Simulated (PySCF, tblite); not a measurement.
# C₅H₉B₂NO: geometry, infrared bands and NMR shifts

Aim: predict the infrared bands and NMR shifts of C₅H₉B₂NO (`CB1C=CB(N)C=CO1`).

The runs use tblite 0.8.0 and PySCF 2.14.0, with density-fitted response routines of our own; the level of theory stands in each step. All values are computed, except where a source is named. Atoms count from 0, in the outputs and in this text.

## Step 1: The starting structure

18 atoms, charge 0, multiplicity 1; geometry from: force field or distance geometry start.

Bonds of the start (Å): C0–B1 1.60, B1–C2 1.57, C2–C3 1.34, C3–B4 1.56, B4–N5 1.53, B4–C6 1.57, C6–C7 1.34, C7–O8 1.40, O8–B1 1.48, C0–H9 1.10, C0–H10 1.11, C0–H11 1.11, C2–H12 1.08, C3–H13 1.09, N5–H14 1.04, N5–H15 1.06, C6–H16 1.08, C7–H17 1.07.

## Step 2: Relaxing the molecule with GFN2-xTB

The job: settings as JSON, then the geometry in Å.

```
{"job": {"kind": "relax", "xc": "GFN2-xTB", "basis": "xTB"}, "charge": 0, "multiplicity": 1}
C      3.050700     0.357300    -0.128900
B      1.454900     0.335200     0.008100
C      0.809900    -1.054000     0.373300
C     -0.497100    -1.343600     0.277900
B     -1.651800    -0.377100    -0.128100
N     -3.015000    -0.989400    -0.451800
C     -1.629700     1.154500     0.205200
C     -0.572400     1.970500     0.343300
O      0.776300     1.644200     0.146400
H      3.385100    -0.538000    -0.677400
H      3.345300     1.267900    -0.686800
H      3.502100     0.371000     0.881500
H      1.480400    -1.855000     0.627400
H     -0.782200    -2.382300     0.466800
H     -2.854600    -1.810700    -1.060900
H     -3.408000    -1.340700     0.463500
H     -2.609400     1.601800     0.325500
H     -0.793400     2.994800     0.576600
```

Started as:

```console
> OMP_NUM_THREADS=1 python probes_run.py task.json out
```

One launch serves the whole session: the jobs run in the order shown.

What it wrote:

```text
step      E/eV     max force
  0    -672.20156    2.478
  1    -672.48871    1.567
  2    -672.68415    1.188
  3    -672.74074    0.919
  4    -672.81492    0.524
  5    -672.83143    0.514
  6    -672.88684    0.641
  7    -672.91923    0.611
  8    -672.94940    0.568
  9    -672.98586    0.551
 10    -673.05481    0.909
 11    -673.14085    1.286
 12    -673.24213    0.937
 13    -673.28492    2.159
 14    -673.39365    0.604
 15    -673.43496    0.598
 16    -673.51039    1.173
 17    -673.54423    0.511
 18    -673.57488    0.356
 19    -673.59564    0.320
 20    -673.61122    0.305
 21    -673.62552    0.323
 22    -673.63338    0.278
 23    -673.64050    0.226
 24    -673.64753    0.205
 25    -673.65647    0.189
 26    -673.65984    0.155
 27    -673.66222    0.131
 28    -673.66425    0.143
 29    -673.66674    0.127
 30    -673.66892    0.122
 31    -673.67086    0.120
 32    -673.67287    0.095
 33    -673.67502    0.120
 34    -673.67703    0.091
 35    -673.67856    0.072
 36    -673.67948    0.065
 37    -673.68005    0.057
 38    -673.68053    0.059
 39    -673.68099    0.053
 40    -673.68139    0.053
 41    -673.68166    0.036
 42    -673.68186    0.030
 43    -673.68205    0.031
 44    -673.68222    0.033
 45    -673.68234    0.029
 46    -673.68242    0.026
 47    -673.68251    0.030
 48    -673.68261    0.029
 49    -673.68271    0.026
 50    -673.68278    0.024
 51    -673.68285    0.024
 52    -673.68293    0.023
 53    -673.68303    0.027
 54    -673.68313    0.023
 55    -673.68319    0.015
 56    -673.68323    0.013
 57    -673.68326    0.014
 58    -673.68329    0.013
 59    -673.68333    0.013
 60    -673.68336    0.016
 61    -673.68340    0.017
 62    -673.68344    0.017
 63    -673.68347    0.015
 64    -673.68350    0.012
 65    -673.68354    0.019
 66    -673.68361    0.029
 67    -673.68372    0.033
 68    -673.68385    0.027
 69    -673.68396    0.019
 70    -673.68404    0.024
 71    -673.68412    0.029
 72    -673.68426    0.030
 73    -673.68447    0.031
 74    -673.68469    0.040
 75    -673.68488    0.041
 76    -673.68508    0.034
 77    -673.68522    0.035
 78    -673.68531    0.031
 79    -673.68543    0.026
 80    -673.68553    0.030
 81    -673.68562    0.025
 82    -673.68570    0.019
 83    -673.68580    0.022
 84    -673.68590    0.022
 85    -673.68597    0.022
 86    -673.68604    0.023
 87    -673.68608    0.029
 88    -673.68620    0.028
 89    -673.68635    0.029
 90    -673.68688    0.035
 91    -673.68724    0.037
 92    -673.68748    0.060
 93    -673.68767    0.030
 94    -673.68782    0.020
 95    -673.68790    0.017
 96    -673.68796    0.018
 97    -673.68803    0.019
 98    -673.68808    0.016
 99    -673.68812    0.017
100    -673.68815    0.012
101    -673.68818    0.016
102    -673.68820    0.009
```

The steps of the relaxation: (not every step is listed)

```tsv
step	energy from step 0 (eV)	largest force (eV/Å)
0	0.0000	2.4775
1	-0.2871	1.5667
2	-0.4826	1.1884
3	-0.5392	0.9190
4	-0.6134	0.5241
5	-0.6299	0.5144
6	-0.6853	0.6413
7	-0.7177	0.6114
8	-0.7478	0.5681
16	-1.3088	1.1734
24	-1.4460	0.2052
32	-1.4713	0.0952
40	-1.4798	0.0529
48	-1.4810	0.0295
56	-1.4817	0.0133
64	-1.4819	0.0119
72	-1.4827	0.0305
80	-1.4840	0.0300
88	-1.4846	0.0284
96	-1.4864	0.0181
97	-1.4865	0.0192
98	-1.4865	0.0157
99	-1.4866	0.0173
100	-1.4866	0.0116
101	-1.4866	0.0160
102	-1.4866	0.0088
```

Close pairs (by a distance rule), those that changed most:

```tsv
bond	before (Å)	after (Å)	change (Å)
B4–N5	1.529	1.395	-0.135
B1–O8	1.481	1.349	-0.131
C7–O8	1.402	1.342	-0.059
N5–H15	1.056	1.006	-0.050
N5–H14	1.035	1.006	-0.029
C0–H10	1.108	1.087	-0.021
C0–H11	1.107	1.089	-0.018
C7–H17	1.074	1.090	+0.016
```

The next job starts from the end point, and lists it.

## Step 3: Infrared spectrum with GFN2-xTB

The job: settings as JSON, then the geometry in Å.

```
{"job": {"kind": "ir", "xc": "GFN2-xTB", "basis": "xTB"}, "charge": 0, "multiplicity": 1}
C      3.010571     0.491345    -0.071462
B      1.432996     0.343737     0.121851
C      0.845910    -1.090562     0.296635
C     -0.447335    -1.454731     0.253881
B     -1.670299    -0.512811     0.065199
N     -2.912821    -1.096498    -0.179960
C     -1.610296     1.031704     0.200798
C     -0.538089     1.829211     0.246787
O      0.761442     1.514232     0.129053
H      3.359747    -0.100666    -0.915641
H      3.315994     1.520914    -0.236713
H      3.544392     0.123502     0.803348
H      1.580781    -1.882414     0.431109
H     -0.666517    -2.517341     0.359699
H     -3.050076    -2.088735    -0.270975
H     -3.760426    -0.570302    -0.307898
H     -2.556415     1.557759     0.279149
H     -0.648317     2.907974     0.356824
```

What it wrote:

```text
mode    cm-1     km/mol
  1      26.9      0.59
  2      87.8      0.96
  3     141.9      0.55
  4     201.0      1.04
  5     234.3      0.76
  6     268.4      1.70
  7     285.9      0.37
  8     323.9      1.01
  9     372.1      1.06
 10     468.1      9.02
 11     533.5      0.48
 12     565.1     26.85
 13     575.0    179.70
 14     603.7      1.24
 15     641.8      8.45
 16     730.4     13.66
 17     744.3     28.17
 18     780.0      5.20
 19     802.9      7.52
 20     823.2     17.07
 21     853.6      3.18
 22     868.8    114.07
 23     934.0      0.94
 24    1000.6      0.45
 25    1035.1     24.94
 26    1105.8    237.01
 27    1189.9      1.43
 28    1203.1     59.66
 29    1266.2     45.58
 30    1294.9    370.65
 31    1341.7     90.79
 32    1378.9     28.88
 33    1386.7      7.45
 34    1397.0     78.27
 35    1496.8      1.86
 36    1499.0      0.35
 37    1539.7    112.00
 38    1612.7     14.38
 39    1636.4    190.08
 40    2953.3     80.03
 41    2965.2     56.48
 42    2985.4    112.98
 43    3012.4     40.60
 44    3020.6     78.08
 45    3025.4     34.03
 46    3048.3     38.65
 47    3486.8      1.00
 48    3525.2      1.52
```

Which atoms move in the most intense modes:

```tsv
cm⁻¹	km/mol	atoms
575	179.7	H15 67 %, N5 17 %
869	114.1	H9 25 %, H11 22 %, B1 22 %, C0 15 %
1106	237.0	B1 57 %
1295	370.6	B4 30 %, O8 16 %, B1 16 %
1342	90.8	H17 30 %, B4 16 %, O8 16 %, H12 12 %
1540	112.0	H14 40 %, H15 40 %, N5 17 %
1636	190.1	C7 42 %, C6 40 %
2985	113.0	H12 79 %, H13 13 %
```

## Step 4: NMR shieldings: PBE0/pcSseg-1

The job, as its differences from that of step 3:

```diff
@@ -1,2 +1,2 @@
-{"job": {"kind": "ir", "xc": "GFN2-xTB", "basis": "xTB"}, "charge": 0, "multiplicity": 1}
+{"job": {"kind": "nmr", "xc": "PBE0", "basis": "pcSseg-1"}, "charge": 0, "multiplicity": 1}
 C      3.010571     0.491345    -0.071462
```

With the program's defaults for keys left out, this is: GIAO PBE0/pcSseg-1 NMR shielding, non-relativistic, gas phase.

What it wrote:

```text
coarse grid: 15336 points
cycle   1  E = -375.0479285205  dE =  1.318e+00  |g| = 7.134e-01  |ddm| = 3.817e+00
cycle   2  E = -374.9973544969  dE =  5.057e-02  |g| = 8.915e-01  |ddm| = 1.228e+00
cycle   3  E = -375.1602363744  dE = -1.629e-01  |g| = 1.114e-01  |ddm| = 7.019e-01
cycle   4  E = -375.1628021560  dE = -2.566e-03  |g| = 3.609e-02  |ddm| = 1.087e-01
cycle   5  E = -375.1630775984  dE = -2.754e-04  |g| = 1.501e-02  |ddm| = 3.702e-02
cycle   6  E = -375.1631290282  dE = -5.143e-05  |g| = 4.647e-03  |ddm| = 1.501e-02
cycle   7  E = -375.1631344529  dE = -5.425e-06  |g| = 8.781e-04  |ddm| = 4.382e-03
final grid: 149008 points
cycle   8  E = -375.2192536146  dE = -3.627e-05  |g| = 1.246e-02  |ddm| = 3.438e-02
cycle   9  E = -375.2192147082  dE =  3.891e-05  |g| = 1.889e-02  |ddm| = 2.048e-02
cycle  10  E = -375.2192847997  dE = -7.009e-05  |g| = 2.672e-03  |ddm| = 1.359e-02
cycle  11  E = -375.2192865235  dE = -1.724e-06  |g| = 3.377e-04  |ddm| = 2.520e-03
cycle  12  E = -375.2192865438  dE = -2.028e-08  |g| = 1.862e-04  |ddm| = 3.993e-04
cycle  13  E = -375.2192865523  dE = -8.547e-09  |g| = 3.807e-05  |ddm| = 1.661e-04
cycle  14  E = -375.2192865526  dE = -2.999e-10  |g| = 2.055e-05  |ddm| = 4.695e-05
converged SCF energy = -375.2192865526

GIAO shielding tensors (ppm)
atom      isotropic    diamagn.    paramagn.     s11        s22        s33       span
  0 C      176.440     253.453     -77.014    163.818    170.934    194.567     30.748
  1 B       55.902     191.630    -135.728      6.712     63.831     97.164     90.452
  2 C       28.798     259.992    -231.194    -94.437     19.493    161.337    255.774
  3 C       18.244     257.877    -239.633   -106.237      2.642    158.327    264.564
  4 B       69.598     192.275    -122.677     38.464     54.517    115.813     77.348
  5 N      164.517     316.010    -151.494     89.758    196.950    206.843    117.084
  6 C       68.895     261.221    -192.326    -47.714     99.538    154.859    202.573
  7 C       23.166     246.833    -223.667    -90.569     58.166    101.901    192.470
  8 O       84.178     393.091    -308.913    -51.839     -6.331    310.704    362.542
  9 H       30.964      30.680       0.284     27.526     29.268     36.098      8.573
 10 H       31.239      30.320       0.919     27.021     29.834     36.860      9.840
 11 H       30.945      29.862       1.083     27.543     29.000     36.293      8.751
 12 H       24.230      33.054      -8.824     20.431     23.060     29.199      8.768
 13 H       24.241      32.435      -8.194     20.419     23.407     28.898      8.479
 14 H       28.218      30.468      -2.250     22.947     26.217     35.491     12.544
 15 H       28.236      30.008      -1.772     22.920     26.710     35.079     12.159
 16 H       26.304      31.627      -5.323     23.908     24.888     30.115      6.207
 17 H       24.279      28.874      -4.595     20.123     24.535     28.179      8.056
```

Run time: 48 s. Hardware: 1 thread of Arm Neoverse N1, shared host; peak memory 0.86 GiB.

Shifts follow as δ = σ(reference) − σ, with reference shieldings (ppm) from runs at the same level and on the same kind of geometry: ¹H TMS 31.72, ¹³C TMS 186.9, ¹⁵N NH3 267.7, ¹⁷O H2O 336.1, ¹¹B BF3·OEt2 100.1. The references are single molecules in the gas phase, so shifts against H2O, NH3, PH3, H3PO4 or CFCl3 are not on the usual liquid scales and can be off by tens of ppm. Atoms listed in one row are averaged.

```tsv
atoms	environment	σ (ppm)	δ (ppm)	δ scaled to CDCl3
C3	alkene CH	18.2	168.7	162.7
C7	alkene carbon bearing oxygen	23.2	163.8	157.9
C2	alkene CH	28.8	158.1	152.4
C6	β carbon of an enol-ether or enamine type C=C	68.9	118.0	113.3
C0	methyl carbon bonded to B	176.4	10.5	8.3
H12	hydrogen on an alkene CH	24.23	7.49	7.16
H13	hydrogen on an alkene CH	24.24	7.48	7.15
H17	hydrogen on an alkene carbon bearing oxygen	24.28	7.44	7.12
H16	hydrogen on a β carbon of an enol-ether or enamine type C=C	26.30	5.41	5.21
H14, H15	hydrogen on a nitrogen bonded to B	28.23	3.49	–
H9, H10, H11	hydrogen on a methyl carbon bonded to B	31.05	0.67	0.73
B1	boron bonded to 2 C, O, in a 7-membered ring	55.9	44.2	–
B4	boron bonded to 2 C, N, in a 7-membered ring	69.6	30.5	–
N5	nitrogen bonded to B, 2 H	164.5	103.2	–
O8	oxygen bonded to C, B, in a 7-membered ring	84.2	251.9	–
```

The scaled column applies a straight-line fit of computed shieldings to shifts measured in CDCl3 (root-mean-square error 0.16 ppm for H, 1.9 ppm for C).

The run also stored atomic charges by several schemes (e):

```tsv
atoms	Mulliken	IAO	Hirshfeld	ESP fit
C0	-0.53	-0.59	-0.21	-0.79
B1	0.57	0.38	0.22	0.83
C2	-0.35	-0.27	-0.11	-0.48
C3	-0.29	-0.21	-0.10	-0.26
B4	0.55	0.20	0.13	0.68
N5	-0.43	-0.53	-0.23	-1.04
C6	-0.41	-0.34	-0.15	-0.61
C7	0.18	0.10	0.05	0.20
O8	-0.43	-0.31	-0.13	-0.43
```

Mayer bond orders: C0–B1 1.01, B1–C2 0.99, C2–C3 1.86, C3–B4 0.94, B4–N5 1.32, B4–C6 0.96, C6–C7 1.84, C7–O8 1.01, O8–B1 1.14.

Ring of atoms B1, C2, C3, B4, C6, C7, O8: NICS(0) 2.2, NICS(1) -1.1, NICS(1)zz 0.4 ppm (means of both faces).

## Step 5: Outcome

| quantity | value |
| --- | --- |
| strongest single infrared mode (GFN2-xTB) | 1295 cm⁻¹, 371 km/mol |
| zero-point energy (GFN2-xTB) | 87.6 kcal/mol |
| ¹³C shifts against TMS (PBE0/pcSseg-1) | 168.7, 163.8, 158.1, 118.0, 10.5 ppm |
| ¹H shifts against TMS (PBE0/pcSseg-1, means over atoms taken as alike) | 7.49, 7.48, 7.44, 5.41, 3.49, 0.67 ppm |
| ¹¹B shifts against BF3·OEt2 (PBE0/pcSseg-1) | 44.2, 30.5 ppm |
| ¹⁵N shifts against NH3 (PBE0/pcSseg-1) | 103.2 ppm |
| ¹⁷O shifts against H2O (PBE0/pcSseg-1) | 251.9 ppm |

Over 102 steps the energy fell by 1.487 eV; of the close pairs, B4–N5 changed most, 1.529 to 1.395 Å. No mode is imaginary among the 48: a minimum at this level. The strongest single mode, at 1295 cm⁻¹, has its largest shares on B4, O8 and B1 (the list is cut at 3 atoms). GFN2-xTB is a fitted tight-binding method: band positions and strengths are rough. Its intensities can rank the bands wrongly. At PBE0/pcSseg-1: The widest tensor belongs to O8: span 363 ppm, with a paramagnetic part of -309 ppm.
